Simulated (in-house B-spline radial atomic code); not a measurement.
# Tm³⁶⁺: parity violation, electron EDM and field shifts

How strongly does Tm³⁶⁺ (core [Ar] 3d10 4s2 4p1/2^2) respond to a weak charge, an electron EDM and a larger nucleus? Each constant is a sum over states, at Dirac-Hartree-Fock, with RPA, and on Brueckner orbitals.

Program: an in-house B-spline radial atomic code, version 1. Level of theory: Dirac-Hartree-Fock, RPA and Brueckner orbitals, sums over states, B-spline basis. These are calculated values, not measurements, unless marked.

## Step 1: The system

| Quantity | Value |
| --- | --- |
| element | thulium (Z = 69) |
| charge | +36 |
| closed core | [Ar] 3d10 4s2 4p1/2^2 |
| nucleus | mass number 169, rms radius 5.226 fm |
| note | closed in jj coupling only |

## Step 2: The run and its levels

The run's settings:

```ini
basis_form = 2
Z = 69
core_configuration = [Ar] 3d10 4s2 4p-2
rms_radius = 5.2256
mass_number = 169
speed_of_light = 137.035999084
box_radius = 1.892
lmax = 6
intervals = 55
virtual_cutoff = 9522.0
```

The run is started by

```
$ python run_mb.py task.json out
```

task.json holds these settings.

Results of the run (chosen fields of its result record, rounded):

```text
{
  "status": "converged",
  "levels_used [hartree]": {
    "5s1/2": [-37.14251, -37.18066],
    "6s1/2": [-24.06738, -24.08536],
    "7s1/2": [-13.41797, -13.43604],
    "5p1/2": [-35.63997, -35.67745],
    "6p1/2": [-23.19531, -23.21377],
    "7p1/2": [-12.67828, -12.69762],
    "4p3/2": [-58.50186, -58.59269],
    "5p3/2": [-34.48228, -34.52],
    "6p3/2": [-22.49533, -22.51553],
    "4d3/2": [-53.43077, -53.51845],
    "5d3/2": [-32.10898, -32.14807],
    "6d3/2": [-21.10636, -21.12855],
    "4d5/2": [-52.60599, -52.74718],
    "5d5/2": [-31.85177, -31.89263],
    "6d5/2": [-20.93973, -20.96238]
  },
  "lowest_core_excitation [hartree]": 2.4017
}
```

Wall time 30 s (1 thread of Arm Neoverse N1, shared host); peak memory 0.22 GiB.

States that the finite box pushes up (7p1/2, 7s1/2) are left out of the tables; the next lower states can be squeezed a little too.

Valence levels (eV):

| state | DHF | Brueckner | shift |
| --- | --- | --- | --- |
| 5s1/2 | -1010.70 | -1011.74 | -1.04 |
| 6s1/2 | -654.907 | -655.396 | -0.489 |
| 5p1/2 | -969.813 | -970.833 | -1.02 |
| 6p1/2 | -631.176 | -631.679 | -0.502 |
| 4p3/2 | -1591.92 | -1594.39 | -2.47 |
| 5p3/2 | -938.311 | -939.337 | -1.03 |
| 6p3/2 | -612.129 | -612.679 | -0.550 |
| 4d3/2 | -1453.93 | -1456.31 | -2.39 |
| 5d3/2 | -873.730 | -874.794 | -1.06 |

## Step 3: Parity-violating amplitudes

The record's fields for this part:

```text
{
  "pnc": [
    ["6s1/2", "5s1/2", 0.0078851, 0.0074894, 0.0075037],
    ["4d3/2", "5s1/2", 0.018633, 0.019326, 0.019351],
    ["6p1/2", "5p1/2", 0.0068679, 0.0065673, 0.006592],
    ["4p3/2", "5p1/2", 0.011267, 0.011044, 0.011086],
    ["7s1/2", "5s1/2", 0.0064018, 0.0061414, 0.0061622]
  ]
}
```

Size of E1 per unit weak charge (10⁻¹¹ e bohr):

| pair of states | DHF | RPA | Brueckner + RPA |
| --- | --- | --- | --- |
| 6s1/2 – 5s1/2 | 0.007885 | 0.007489 | 0.007504 |
| 4d3/2 – 5s1/2 | 0.01863 | 0.01933 | 0.01935 |
| 6p1/2 – 5p1/2 | 0.006868 | 0.006567 | 0.006592 |
| 4p3/2 – 5p1/2 | 0.01127 | 0.01104 | 0.01109 |

## Step 4: T-violating constants

From the result record:

```text
{
  "edm": [
    ["5s1/2", 185.04, 176.39, 176.87, -0.94885, -0.90457, -0.90705],
    ["6s1/2", 282.53, 283.87, 284.73, -1.4494, -1.4563, -1.4607],
    ["5p1/2", -193.44, -185.49, -186.0, 0.99194, 0.9513, 0.95392],
    ["6p1/2", -288.25, -289.94, -290.84, 1.4788, 1.4875, 1.4921]
  ]
}
```

Enhancement factor of the electron EDM:

| state | DHF | RPA | Brueckner + RPA |
| --- | --- | --- | --- |
| 5s1/2 | 185.0 | 176.4 | 176.9 |
| 6s1/2 | 282.5 | 283.9 | 284.7 |
| 5p1/2 | -193.4 | -185.5 | -186.0 |
| 6p1/2 | -288.2 | -289.9 | -290.8 |

## Step 5: Response to the nuclear radius

From the result record:

```text
{
  "field_shift [state, GHz/fm^2 (three levels)]": [
    ["5s1/2", 520.98, 512.4, 514.58],
    ["6s1/2", 310.17, 303.52, 304.36],
    ["5p1/2", 30.896, -1.9425, -1.9295],
    ["6p1/2", 19.061, -0.71707, -0.70029],
    ["4p3/2", 0.0027017, -76.932, -77.179],
    ["5p3/2", 0.0012192, -28.346, -28.474],
    ["4d3/2", 1.258e-05, -69.811, -70.052],
    ["5d3/2", 6.2819e-06, -27.039, -27.145],
    ["4d5/2", 8.7192e-10, -67.126, -67.376],
    ["5d5/2", 5.9107e-10, -25.992, -26.057]
  ]
}
```

Field-shift constants (GHz/fm²):

| state | DHF | RPA | Brueckner + RPA |
| --- | --- | --- | --- |
| 5s1/2 | 521.0 | 512.4 | 514.6 |
| 6s1/2 | 310.2 | 303.5 | 304.4 |
| 5p1/2 | 30.90 | -1.942 | -1.929 |
| 6p1/2 | 19.06 | -0.7171 | -0.7003 |
| 4p3/2 | 0.002702 | -76.93 | -77.18 |
| 5p3/2 | 0.001219 | -28.35 | -28.47 |
| 4d3/2 | 1.258e-05 | -69.81 | -70.05 |
| 5d3/2 | 6.282e-06 | -27.04 | -27.14 |

## Step 6: Outcome

| quantity | value |
| --- | --- |
| E1 (6s1/2 – 5s1/2) per unit weak charge | 0.007504 × 10⁻¹¹ e bohr |
| EDM enhancement, 5s1/2 | 176.9 |
| atomic EDM per C_SP and nucleon, 5s1/2 | -0.9071 × 10⁻²⁰ e cm |
| field shift, 5s1/2 | 514.6 GHz/fm² |

The 6s1/2 – 5s1/2 amplitude changes by -5.0 % from DHF to RPA and by +0.19 % more on Brueckner orbitals. The EDM enhancement of 5s1/2 is 177, so in that state the EDM exceeds the electron's own. It is not the lowest valence state computed (4p3/2). These effects come from s and p1/2 electrons at the nucleus and grow steeply with Z. 4p3/2 has no density at the nucleus, so its DHF field shift is near zero; the RPA value, -76.9 GHz/fm², comes from the core's response and has the opposite sign to that of the s states. Breit, QED, the neutron skin and higher orders are left out.
